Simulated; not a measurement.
## Nudged elastic band run: Al₄N₄O

input.yaml

```yaml
crystal:
  lattice:
    - [6.22, 0.0, 0.0]
    - [-3.11, 5.386678, 0.0]
    - [0.0, 0.0, 16.39236]
  atoms:
    - { symbol: Al, position: [0.3333333, 0.1666667, 0.061004] }
    - { symbol: Al, position: [0.14887769, 0.32263665, 0.21272835] }
    - { symbol: "N", position: [0.32747737, 0.17460109, 0.17166097] }
    - { symbol: "N", position: [0.05574926, 0.19831944, 0.31879359] }
    - { symbol: Al, position: [0.3333333, 0.6666667, 0.061004] }
    - { symbol: Al, position: [0.18841122, 0.84971854, 0.2171303] }
    - { symbol: "N", position: [0.33307665, 0.65903709, 0.18000788] }
    - { symbol: "N", position: [0.37068605, 0.95735594, 0.31491809] }
    - { symbol: Al, position: [0.8333333, 0.1666667, 0.061004] }
    - { symbol: Al, position: [0.654169, 0.33422585, 0.21343127] }
    - { symbol: "N", position: [0.81694996, 0.16918096, 0.17298357] }
    - { symbol: "N", position: [0.53135124, 0.1885977, 0.32394679] }
    - { symbol: Al, position: [0.8333333, 0.6666667, 0.061004] }
    - { symbol: Al, position: [0.66913999, 0.84683034, 0.21942321] }
    - { symbol: "N", position: [0.84167596, 0.67589774, 0.18555776] }
    - { symbol: "N", position: [0.85941837, 0.99038003, 0.32630661] }
    - { symbol: O, position: [0.62355863, 0.29509164, 0.38928491], spin: 1.0 }
    - { symbol: O, position: [0.77675271, 0.86430941, 0.38891788] }
magnetization:
  spin_polarized: true
basis:
  ecutwfc: 420.0
kpoints:
  mp_grid: { grid: [1, 1, 1] }
hamiltonian:
  xc: pbesol
  pseudopotentials: { kind: paw, paw: { folder: soft_1 } }
scf:
  occupations: { method: gaussian, width: 0.02 }
  lower_state_search: "off"
  max_iter: 95
neb:
  images: 3
  f_tol: 0.05
  max_iterations: 7
  order_check: false
  constraints: [{ sites: [0, 4, 8, 12] }]
  final_atoms:
    - { symbol: Al, position: [0.33333333, 0.16666667, 0.06100403] }
    - { symbol: Al, position: [0.15100234, 0.33362014, 0.21401829] }
    - { symbol: "N", position: [0.32393764, 0.16852112, 0.18128465] }
    - { symbol: "N", position: [0.02192573, 0.34843457, 0.31538908] }
    - { symbol: Al, position: [0.33333333, 0.66666667, 0.06100403] }
    - { symbol: Al, position: [0.16767161, 0.83232839, 0.21724773] }
    - { symbol: "N", position: [0.33241039, 0.66758961, 0.17887793] }
    - { symbol: "N", position: [0.14956213, 0.85043787, 0.33842537] }
    - { symbol: Al, position: [0.83333333, 0.16666667, 0.06100403] }
    - { symbol: Al, position: [0.65923678, 0.34076322, 0.21646318] }
    - { symbol: "N", position: [0.82421813, 0.17578187, 0.17038109] }
    - { symbol: "N", position: [0.79019907, 0.20980093, 0.32533933] }
    - { symbol: Al, position: [0.83333333, 0.66666667, 0.06100403] }
    - { symbol: Al, position: [0.66637986, 0.84899766, 0.21401829] }
    - { symbol: "N", position: [0.83147888, 0.67606236, 0.18128465] }
    - { symbol: "N", position: [0.65156543, 0.97807427, 0.31538908] }
    - { symbol: O, position: [0.65612926, 0.34387074, 0.3276952] }
    - { symbol: O, position: [0.06686269, -0.06686269, 0.38418599] }
```

Launched with:

```bash
$ dft run input.yaml --threads 2 --pin off --max-ram 5120MiB --backend cpu --events-out ev --progress --plain --runs-dir out
```

Output, in part (warnings, iteration lines):

```
WARN: NEB end point (image 0): max|allowed force component| = 1.519e0 eV/Å (the criterion of neb.relax_end_points is 1.000e-2). That is over neb.f_tol: it is no minimum, so the barrier can be far off. Relax it first
WARN: NEB end point (image 4): max|allowed force component| = 1.624e0 eV/Å (the criterion of neb.relax_end_points is 1.000e-2). That is over neb.f_tol: it is no minimum, so the barrier can be far off. Relax it first
NEB iter   1: max|band force component| = 2.149e1 eV/Å  barrier→ = 14.1709 eV  barrier← = 13.3996 eV  Δτ_max = 0.2000 Å  (222 SCF iters)
NEB iter   2: max|band force component| = 7.540e0 eV/Å  barrier→ = 9.4321 eV  barrier← = 8.6609 eV  Δτ_max = 0.2000 Å  (101 SCF iters)
NEB iter   3: max|band force component| = 1.971e1 eV/Å  barrier→ = 6.8593 eV  barrier← = 6.0880 eV  Δτ_max = 0.1031 Å  (98 SCF iters)
NEB iter   4: max|band force component| = 4.911e0 eV/Å  barrier→ = 6.0263 eV  barrier← = 5.2550 eV  Δτ_max = 0.2000 Å  (74 SCF iters)
NEB iter   5: max|band force component| = 8.827e0 eV/Å  barrier→ = 5.3834 eV  barrier← = 4.6121 eV  Δτ_max = 0.1033 Å  (69 SCF iters)
NEB iter   6: max|band force component| = 3.028e0 eV/Å  barrier→ = 4.3120 eV  barrier← = 3.5408 eV  Δτ_max = 0.2000 Å  (79 SCF iters)
NEB iter   7: max|band force component| = 5.381e0 eV/Å  barrier→ = 2.9203 eV  barrier← = 2.1490 eV  Δτ_max = 0.1025 Å  (67 SCF iters)
Error: NEB band did not converge after 7 iterations: max|band force component| = 5.38e0 eV/Å (threshold 5.0e-2); raise `neb.max_iterations` in a new run, which can start from the last band evaluated (`neb.initial_path`, with `crystal.atoms` and `neb.final_atoms` set to its first and last images), …
```

The run ended unconverged. The band didn't meet its force threshold, so its energies are provisional: the largest band force was still 5.38 eV/Å, and over the last iterations the top moved between 2.92 and 5.38 eV. Neighbouring images lie up to 2.0 Å apart, so the band is torn or far too coarse. The end points aren't both relaxed to the band's threshold either. One k-point is too few for this cell, so energies aren't converged. Limits of this set-up: coarse k mesh, thin slab, slab without dipole correction, no dispersion correction for a molecule that may bind weakly, PAW files made for another functional.

Final band (atoms are numbered from 1 in the order of the input):

| image | path coordinate (Å) | energy (eV) | N4–N16 (Å) | N8–N12 (Å) | N16–O18 (Å) |
| --- | --- | --- | --- | --- | --- |
| 0 | 0.00 | 0.00 | 1.26 | 1.29 | 1.24 |
| 1 | 1.97 | 1.10 | 1.10 | 1.20 | 2.50 |
| 2 | 3.96 | 2.92 | 1.26 | 1.82 | 2.25 |
| 3 | 5.93 | 2.64 | 2.00 | 2.95 | 3.03 |
| 4 | 7.89 | 0.77 | 2.30 | 3.47 | 2.96 |

The run took 4 min on 2 threads of Arm Neoverse V2 (shared host), peak memory 1.1 GiB.
